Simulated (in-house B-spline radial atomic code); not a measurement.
# Mc¹⁰⁴⁺: excited configurations

Wanted: excitation energies of Mc¹⁰⁴⁺ as differences of total energies (ΔSCF).

Method: Dirac-Hartree-Fock, average of configuration, Fermi nucleus, basis-set limit. Code: in-house B-spline radial atomic code version 1.

## (1) What is computed

* element: moscovium (Z = 115)
* charge: +104
* electrons: 11
* configuration: [Ne] 3s1
* Hamiltonian: Dirac-Coulomb
* nucleus: Fermi, rms radius 6.104 fm

Outer shells as boxes (Hund's rule):

[Ne] 3s1
```
[Ne] core
3s [↑ ]
```

The boxes draw the filling by Hund's rule, which heavy ions in jj coupling don't follow; these runs average over all states of the configuration.

The configuration is taken from the isoelectronic series, and need not be the lowest at this charge.

Settings, as recorded:

```ini
Z = 115
electrons = 11.0
configuration = [Ne] 3s1
hamiltonian = dirac
method = hf
spin_polarised = False
nucleus = fermi
rms_radius = 6.103572572549927
mass_number = 290
atomic_mass = 290.196235
speed_of_light = 137.035999084
```

This reference run was done before. Its total energy is -32431.055750 hartree, and its levels are (the highest eight at most):

| orbital | occupation | energy (eV) | <r> (bohr) |
| --- | --- | --- | --- |
| 1s1/2 | 2 | -219834.4 | 0.009306 |
| 2s1/2 | 2 | -54908.1 | 0.03775 |
| 2p1/2 | 2 | -54038.3 | 0.02898 |
| 2p3/2 | 4 | -41042.1 | 0.04244 |
| 3s1/2 | 1 | -21994.2 | 0.09563 |

## (2) Run with [Ne] 3p1

Changes to the settings of step 1:

```diff
@@ -2,3 +2,3 @@
 electrons = 11.0
-configuration = [Ne] 3s1
+configuration = [Ne] 3p1
 hamiltonian = dirac
```

Main fields of the result record, rounded:

```text
status: converged
iterations: 7
energy [hartree]: {"total": -32331.1018886, "kinetic": 53078.2745728, "nuclear": -86830.8186174, "coulomb": 1687.65776718, "exact_exchange": -266.215611255}
breit [hartree]: {"gaunt": 68.89831, "retardation": -5.332539, "frequency_dependence": -2.277906}
qed [hartree]: {"uehling": -35.65941, "wichmann_kroll": 2.284662}
recoil [hartree]: 0.03685656
orbitals [hartree, bohr; first row names the columns]:
  - ["name", "occ", "eps", "<r>"]
  - ["1s1/2", 2.0, -8079.1707, 0.0093064]
  - ["2s1/2", 2.0, -2017.7239, 0.037758]
  - ["2p1/2", 2.0, -1986.4357, 0.028978]
  - ["2p3/2", 4.0, -1508.6709, 0.042432]
  - ["3p1/2", 0.33333, -797.27387, 0.087456]
  - ["3p3/2", 0.66667, -663.83621, 0.10781]
sum_r [bohr^k]: {"-1": 756.1557, "1": 0.4228384, "2": 0.02684767}
energy_minus_base [hartree]: 99.9538618
```

Run time: 0.2 s. Hardware: 1 thread, shared host.

energy_minus_base is the energy less that of the reference run.

## (3) [He] 2s2 2p5 3s1 7f1

Changes to the settings of step 2:

```diff
@@ -2,3 +2,3 @@
 electrons = 11.0
-configuration = [Ne] 3p1
+configuration = [He] 2s2 2p5 3s1 7f1
 hamiltonian = dirac
```

From the record:

```text
status: converged
iterations: 7
energy [hartree]: {"total": -30878.1717999, "kinetic": 51252.0474714, "nuclear": -83339.2375061, "coulomb": 1442.56617545, "exact_exchange": -233.547940542}
breit [hartree]: {"gaunt": 62.55085, "retardation": -4.620557, "frequency_dependence": -1.79923}
qed [hartree]: {"uehling": -36.08977, "wichmann_kroll": 2.300097}
recoil [hartree]: 0.03886469
orbitals [hartree, bohr; first row names the columns]:
  - ["name", "occ", "eps", "<r>"]
  - ["1s1/2", 2.0, -8110.2028, 0.0093006]
  - ["2s1/2", 2.0, -2037.3177, 0.037635]
  - ["2p1/2", 1.6667, -2008.9715, 0.028868]
  - ["2p3/2", 3.3333, -1527.9386, 0.042228]
  - ["3s1/2", 1.0, -818.31362, 0.095081]
  - ["7f5/2", 0.42857, -114.87019, 0.62649]
  - ["7f7/2", 0.57143, -114.02026, 0.63182]
sum_r [bohr^k]: {"-1": 725.8137, "1": 1.007359, "2": 0.4719648}
energy_minus_base [hartree]: 1552.88395
```

Run time: 0.4 s. Hardware: 1 thread, shared host.

## (4) Configuration [He] 2s1 2p6 3s1 7g1

Changes to the settings of step 3:

```diff
@@ -2,3 +2,3 @@
 electrons = 11.0
-configuration = [He] 2s2 2p5 3s1 7f1
+configuration = [He] 2s1 2p6 3s1 7g1
 hamiltonian = dirac
```

From the record:

```text
status: converged
iterations: 16
energy [hartree]: {"total": -30527.696931, "kinetic": 49768.1346363, "nuclear": -81509.1089677, "coulomb": 1436.92802218, "exact_exchange": -223.650621777}
breit [hartree]: {"gaunt": 63.0856, "retardation": -4.756131, "frequency_dependence": -2.244063}
qed [hartree]: {"uehling": -33.55564, "wichmann_kroll": 2.159251}
recoil [hartree]: 0.03471437
orbitals [hartree, bohr; first row names the columns]:
  - ["name", "occ", "eps", "<r>"]
  - ["1s1/2", 2.0, -8110.0187, 0.0093064]
  - ["2s1/2", 1.0, -1907.0953, 0.035392]
  - ["2p1/2", 2.0, -2008.519, 0.028852]
  - ["2p3/2", 4.0, -1526.205, 0.042251]
  - ["3s1/2", 1.0, -951.79924, 0.097263]
  - ["7g7/2", 0.44444, -113.9016, 0.59446]
  - ["7g9/2", 0.55556, -113.41193, 0.5977]
sum_r [bohr^k]: {"-1": 709.8096, "1": 0.9742365, "2": 0.4259941}
energy_minus_base [hartree]: 1903.35882
```

Run time: 0.73 s. Hardware: 1 thread, shared host.

## (5) [Ne] 4p1

Changes to the settings of step 4:

```diff
@@ -2,3 +2,3 @@
 electrons = 11.0
-configuration = [He] 2s1 2p6 3s1 7g1
+configuration = [Ne] 4p1
 hamiltonian = dirac
```

From the record:

```text
status: converged
iterations: 7
energy [hartree]: {"total": -32010.1471306, "kinetic": 52623.5424156, "nuclear": -86002.5231787, "coulomb": 1633.19077128, "exact_exchange": -264.357138826}
breit [hartree]: {"gaunt": 67.91927, "retardation": -5.188335, "frequency_dependence": -2.222984}
qed [hartree]: {"uehling": -35.60942, "wichmann_kroll": 2.280547}
recoil [hartree]: 0.03701874
orbitals [hartree, bohr; first row names the columns]:
  - ["name", "occ", "eps", "<r>"]
  - ["1s1/2", 2.0, -8085.7448, 0.0093056]
  - ["2s1/2", 2.0, -2022.7287, 0.037741]
  - ["2p1/2", 2.0, -1991.6964, 0.028964]
  - ["2p3/2", 4.0, -1513.4052, 0.042402]
  - ["4p1/2", 0.33333, -423.4171, 0.17457]
  - ["4p3/2", 0.66667, -369.32059, 0.20209]
sum_r [bohr^k]: {"-1": 748.9521, "1": 0.5145406, "2": 0.05756645}
energy_minus_base [hartree]: 420.90862
```

It took 0.22 s on 1 thread, shared host.

## (6) [He] 2s2 2p5 3s1 4p1

Changes to the settings of step 5:

```diff
@@ -2,3 +2,3 @@
 electrons = 11.0
-configuration = [Ne] 4p1
+configuration = [He] 2s2 2p5 3s1 4p1
 hamiltonian = dirac
```

From the record:

```text
status: converged
iterations: 7
energy [hartree]: {"total": -31152.1733568, "kinetic": 51626.2068486, "nuclear": -84034.342996, "coulomb": 1490.41096628, "exact_exchange": -234.448175661}
breit [hartree]: {"gaunt": 63.16345, "retardation": -4.721214, "frequency_dependence": -1.837977}
qed [hartree]: {"uehling": -36.12458, "wichmann_kroll": 2.302962}
recoil [hartree]: 0.03885529
orbitals [hartree, bohr; first row names the columns]:
  - ["name", "occ", "eps", "<r>"]
  - ["1s1/2", 2.0, -8104.594, 0.0093011]
  - ["2s1/2", 2.0, -2032.7031, 0.037645]
  - ["2p1/2", 1.6667, -2004.17, 0.028876]
  - ["2p3/2", 3.3333, -1523.4779, 0.042241]
  - ["3s1/2", 1.0, -814.68617, 0.095144]
  - ["4p1/2", 0.33333, -424.59478, 0.17409]
  - ["4p3/2", 0.66667, -370.28382, 0.2016]
sum_r [bohr^k]: {"-1": 731.8589, "1": 0.5703937, "2": 0.06594821}
energy_minus_base [hartree]: 1278.88239
```

It took 0.32 s on 1 thread, shared host.

Radial density 4πr²n(r) and radial functions P(r) = rR(r):

| r (bohr) | 4πr²n | 2p3/2 | 3s1/2 | 4p3/2 |
| --- | --- | --- | --- | --- |
| 0.000854 | 72.50 | 0.0362 | 1.1371 | 0.0153 |
| 0.00122 | 100.4 | 0.0678 | 1.3045 | 0.0287 |
| 0.00173 | 132.4 | 0.1241 | 1.4441 | 0.0524 |
| 0.00247 | 166.0 | 0.2273 | 1.5231 | 0.0956 |
| 0.00351 | 192.8 | 0.4058 | 1.4800 | 0.1697 |
| 0.00500 | 203.1 | 0.7095 | 1.2364 | 0.2942 |
| 0.00712 | 189.6 | 1.1972 | 0.7100 | 0.4889 |
| 0.0101 | 160.1 | 1.9129 | -0.1235 | 0.7605 |
| 0.0144 | 140.8 | 2.8678 | -1.1730 | 1.0816 |
| 0.0206 | 154.5 | 3.8969 | -2.0380 | 1.3115 |
| 0.0293 | 171.0 | 4.5706 | -2.0117 | 1.1593 |
| 0.0417 | 133.8 | 4.3876 | -0.5457 | 0.3192 |
| 0.0594 | 64.60 | 3.1648 | 1.9251 | -1.0571 |
| 0.0846 | 26.55 | 1.5211 | 3.5506 | -1.7369 |
| 0.120 | 9.716 | 0.4183 | 2.8934 | -0.2767 |
| 0.172 | 7.099 | 0.0479 | 1.0889 | 2.2176 |
| 0.244 | 4.794 | 0.0019 | 0.1665 | 2.3392 |
| 0.348 | 0.4355 | 0.0000 | 0.0069 | 0.7555 |
| 0.495 | 0.003050 | 0.0000 | 0.0001 | 0.0655 |
| 0.706 | 6.234e-07 | 0.0000 | 0.0000 | 0.0010 |

Clear maxima of the radial density (full grid of the record): 0.0050, 0.029, 0.20 bohr.

## (7) All configurations in order

| net move | configuration | energy above the reference (eV) | largest <r> (bohr) |
| --- | --- | --- | --- |
| 3s → 3p | [Ne] 3p1 | 2719.88 | 0.108 |
| 3s → 4p | [Ne] 4p1 | 11453.5 | 0.202 |
| 2p → 4p | [He] 2s2 2p5 3s1 4p1 | 34800.2 | 0.202 |
| 2p → 7f | [He] 2s2 2p5 3s1 7f1 | 42256.1 | 0.632 |
| 2s → 7g | [He] 2s1 2p6 3s1 7g1 | 51793.0 | 0.598 |

Quantum defects of the promoted electron, δ = n − ζ/√(−2ε) with ζ = 105 and ε its orbital energy in hartree:

| promotion | δ |
| --- | --- |
| 3s → 4p | 0.228 |
| 2p → 4p | 0.233 |
| 2p → 7f | 0.058 |
| 2s → 7g | 0.035 |

**Reading.** At the bottom stands 3s → 3p (2719.88 eV), at the top 2s → 7g (51793.0 eV). 3 of them lie more than 2 % above the ionisation threshold that Koopmans' theorem gives (21994.2 eV), where such states can decay by emitting an electron. Of those tabulated, the defect is largest for 4p (0.23) and least for 7g (0.03); at this charge much of the defect is relativistic. Two partly filled shells share a symmetry and can mix in the average, which may lower the energy, for: 2p → 4p; 2s → 7g. These are averages over configurations, without correlation, not spectroscopic levels.
